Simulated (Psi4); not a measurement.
**PbO (SMILES [O][Pb]) at M06-L/def2-TZVPD (core potential, sweep point 8)**

Aim: the vertical electron affinity of PbO at M06-L/def2-TZVPD (core potential, sweep point 8), from 2 runs. 

The results are computed with Psi4 1.11.

4 further runs of the same task are left out: 4 set aside as unsound or not needed.

## (1) The molecule

The species is PbO (2 atoms), meant as a singlet with charge 0. SMILES: `[O][Pb]`. Geometry: the measured bond length.

Bond lengths: O1–Pb2 1.922 Å.

## (2) The energy at M06-L/def2-TZVPD (core potential, sweep point 8)

File job.dat:

```
memory 1600 MB

molecule system {
  0 1
  O      0.000000     0.000000     0.000000
  Pb     0.000000     0.000000     1.921813
  symmetry c1
}

set globals {
  basis def2-TZVPD
  puream true
  scf_type pk
  dft_radial_points 250
  dft_spherical_points 1202
}

energy("m06-l")
print_variables()
```

On the command line:

```bash
$ psi4 job.dat job.out -n 1
```

job.out:

```text
[...]
    !!!  WARNING: ECP capability is in beta. Please check occupations closely.  !!!
[...]
  Running in c1 symmetry.
[...]
  Nuclear repulsion =   48.462149583710804
[...]
  Multiplicity = 1
[...]
  Nalpha       = 15
  Nbeta        = 15
[...]
    Number of basis functions: 96
[...]
   @RKS iter   1:  -267.64630887065454   -9.00934e-01   1.21624e-02 DIIS/ADIIS
[...]
   @RKS iter  10:  -268.22431088374174   -6.31980e-07   9.47969e-07 DIIS
[...]
    Orbital Energies [Eh]
    ---------------------
    Doubly Occupied:
       1A    -18.916719     2A     -5.412566     3A     -3.276356
       4A     -3.276356     5A     -3.262292     6A     -0.885678
       7A     -0.817802     8A     -0.817802     9A     -0.806326
      10A     -0.806326    11A     -0.754433    12A     -0.435686
      13A     -0.228583    14A     -0.228583    15A     -0.226881
[...]
  @RKS Final Energy:  -268.22431088374174
   => Energetics <=
    Nuclear Repulsion Energy =             48.4621495837108043
    One-Electron Energy =                -537.1090889117606366
    Two-Electron Energy =                 245.1624910303389697
    DFT Exchange-Correlation Energy =     -24.7398625860308670
    Empirical Dispersion Energy =           0.0000000000000000
    VV10 Nonlocal Energy =                  0.0000000000000000
    Total Energy =                       -268.2243108837417367
[...]
 Multipole Moments:
 ------------------------------------------------------------------------------------
     Multipole            Electronic (a.u.)      Nuclear  (a.u.)        Total (a.u.)
 ------------------------------------------------------------------------------------
 L = 1.  Multiply by 2.5417464519 to convert [e a0] to [Debye]
 Dipole X            :          0.0000223            0.0000000            0.0000223
 Dipole Y            :          0.0000230            0.0000000            0.0000230
 Dipole Z            :         23.0681568          -21.2728729            1.7952839
 Magnitude           :                                                    1.7952839
[...]
```

It took 58 s on 1 thread of Intel Xeon Platinum 8488C (Sapphire Rapids), shared host; peak memory 0.93 GiB.

## (3) The doublet anion, same level

File input.inp:

```
memory 1600 mb

molecule {
  -1 2
  O      0.000000     0.000000     0.000000
  Pb     0.000000     0.000000     1.921813
  symmetry c1
}

set basis def2-TZVPD
set reference uks
set puream true
set scf_type pk
set dft_radial_points 250
set dft_spherical_points 1202
set maxiter 150

e = energy("m06-l")
```

On the command line:

```bash
$ psi4 input.inp input.out -n 1
```

input.out:

```text
[...]
    !!!  WARNING: ECP capability is in beta. Please check occupations closely.  !!!
[...]
  Running in c1 symmetry.
[...]
  Nuclear repulsion =   48.462149583710804
[...]
  Multiplicity = 2
[...]
  Nalpha       = 16
  Nbeta        = 15
[...]
    Number of basis functions: 96
[...]
   @UKS iter   1:  -267.50681237382901   -7.61438e-01   1.30011e-02 ADIIS/DIIS
[...]
   @UKS iter  13:  -268.23180866177125   -9.96960e-09   5.30681e-07 DIIS
[...]
   @S^2 Observed:                7.532529515E-01
[...]
    Orbital Energies [Eh]
    ---------------------
    Alpha Occupied:
       1A    -18.711022     2A     -5.184764     3A     -3.050752
       4A     -3.043075     5A     -3.037722     6A     -0.680290
       7A     -0.588924     8A     -0.588761     9A     -0.584204
      10A     -0.577855    11A     -0.540410    12A     -0.225422
      13A     -0.038636    14A     -0.035697    15A     -0.030971
      16A      0.077521
    Alpha Virtual:
      17A      0.088217    18A      0.144779    19A      0.157191
      20A      0.193315    21A      0.196001    22A      0.203934
      23A      0.210645    24A      0.220882    25A      0.260677
[...]
  @UKS Final Energy:  -268.23180866177125
   => Energetics <=
    Nuclear Repulsion Energy =             48.4621495837108043
    One-Electron Energy =                -543.6408107802614040
    Two-Electron Energy =                 251.8614461021771262
    DFT Exchange-Correlation Energy =     -24.9145935673977839
    Empirical Dispersion Energy =           0.0000000000000000
    VV10 Nonlocal Energy =                  0.0000000000000000
    Total Energy =                       -268.2318086617712538
[...]
 Multipole Moments:
 ------------------------------------------------------------------------------------
     Multipole            Electronic (a.u.)      Nuclear  (a.u.)        Total (a.u.)
 ------------------------------------------------------------------------------------
 L = 1.  Multiply by 2.5417464519 to convert [e a0] to [Debye]
 Dipole X            :          0.0000127            0.0000000            0.0000127
 Dipole Y            :          0.0000132            0.0000000            0.0000132
 Dipole Z            :         22.5507999          -21.2728729            1.2779270
 Magnitude           :                                                    1.2779270
[...]
```

It took 85 s on 1 thread of Intel Xeon Platinum 8488C (Sapphire Rapids), shared host; peak memory 0.92 GiB.

## (4) Outcome

Level: M06-L/def2-TZVPD (core potential, sweep point 8).

| quantity | value |
| --- | --- |
| singlet PbO: total energy | -268.22431 Eh |
| singlet PbO: dipole moment | 4.56 D |
| singlet PbO: HOMO energy | -6.17 eV |
| singlet PbO: LUMO energy | -2.68 eV |
| singlet PbO: HOMO–LUMO gap | 3.50 eV |
| doublet anion: total energy | -268.23181 Eh |
| doublet anion: HOMO energy (highest over α and β) | 2.11 eV |
| doublet anion: LUMO energy (lowest over α and β) | 2.40 eV |
| doublet anion: ⟨S²⟩ | 0.753 |
| vertical electron affinity (to the doublet anion) | 0.204 eV |

**Reading.** At fixed nuclei the extra electron is bound by 0.20 eV (19.7 kJ/mol). The HOMO (doublet anion) lies at positive energy, 2.11 eV, as semi-local functionals often give for anions; only total energies tell whether the electron is bound.
